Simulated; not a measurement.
**WCl (doublet): from Hartree-Fock to the top rungs at distance W1–Cl2 = 1.752 Å, def2-SVP**

One table from this session's results is given with a row withheld; the runs are named, their logs left out.

The runs use an electronic-structure code, Gaussian basis; def2-SVP, core rule «outside noble gas», up to 9 orbitals frozen.

Plan: UHF; CCSD(T) on ROHF; CCSD(T) on UHF; CISD; CCSDT(Q) on ROHF; CCSDT(Q) on UHF; CASSCF and MRCISD+Q, 3 electrons in 3 orbitals; CASSCF and NEVPT2, 3 electrons in 3 orbitals.

49 further runs of the same task are left out: 17 for a known fault of the program, 1 for a mislabelled method, 24 that didn't finish, 7 set aside as unsound or not needed.

### The system

The geometry derives from a PBE0/def2-TZVP stationary point (not a proven minimum). One bond is set to the value named and the two fragments are kept rigid. No spin-orbit coupling is included. Elements past krypton take def2 core potentials.

2 atoms, charge 0, spin multiplicity 2.

Atoms are counted from 1 here; the program's logs count them from 0.

Bond lengths: W1–Cl2 1.752 Å.

Set-up of the first run:

The input, in.yaml:

```yaml
crystal:
  periodic: [false, false, false]
  atoms:
    - {symbol: W, position_ang: [0.000000, 0.000000, 0.000000]}
    - {symbol: Cl, position_ang: [0.000000, 0.000000, 1.752000]}
basis:
  gaussian: {orbitals: def2-SVP}
magnetization: {spin_polarized: true, initial_magnetization: 1}
hamiltonian: {xc: hf}
output: {orbitals: {seedname: orbitals}}
```

The run is started by

```bash
$ dft run in.yaml --threads 1 --pin off --events-out ev --progress --plain --max-ram 2393MiB
```

Among the steps run: UHF; CCSD(T) on ROHF; CCSD(T) on UHF; CISD; CCSDT(Q) on ROHF; CCSDT(Q) on UHF; CASSCF and MRCISD+Q, 3 electrons in 3 orbitals; CASSCF and NEVPT2, 3 electrons in 3 orbitals.

One of the session's tables, all rows but one given; the rest of the session is left out.

```
       method  from RCCSDT(Q) (meV)
          UHF               +7444.6
         RMP2                +791.4
         UMP2                +532.7
        RCCSD                +415.1
        UCCSD                 -21.9
     RCCSD(T)                 +69.2
     UCCSD(T)                -431.9
       RCCSDT                 +25.2
       UCCSDT                -676.0
    RCCSDT(Q)                     0
    UCCSDT(Q)                -760.6
  CASSCF pair                     ?
  NEVPT2 pair                +870.3
  MRCISD pair               +1130.7
MRCISD+Q pair                +358.2
```

Estimate the missing values for CASSCF pair.

**Answer.** from RCCSDT(Q) (meV): +7863.4. In the column «from RCCSDT(Q) (meV)» it is the highest.

Not comparable, so not listed: CISD (they don't share determinant, frozen orbitals or solution with the rows shown, or repeat one).

Caveats from the session: The determinant is far from a pure spin state, so its energy mixes those of several spin states (harmless only where they are near-degenerate, as at dissociation). Left out of the table: ROHF (another determinant or state than the rows shown). The program flags UCCSD(T), UCCSDT(Q) as in doubt, so those rows may rest on another solution; read them beside their warnings. Warnings: spin contamination; coupled cluster took another determinant than the lowest. Restricted and unrestricted rows rest on different reference determinants; where their highest levels disagree by more than a few hundredths of an eV, they describe different states and don't form one ladder. Warnings in the runs' records: large orbital response.

Timing: 8 timed runs behind this (inputs of 2 atoms) took 3.9 s to 1.8 min of wall time each (median 23 s), on one thread of Arm Neoverse V2. Of these: CCSD(T)/def2-SVP (2 runs), 32 to 42 s each; CCSDT(Q)/def2-SVP (2 runs), 92 s to 1.8 min each. This isn't a like-for-like benchmark. The hosts were shared with other jobs. The program was a development build.
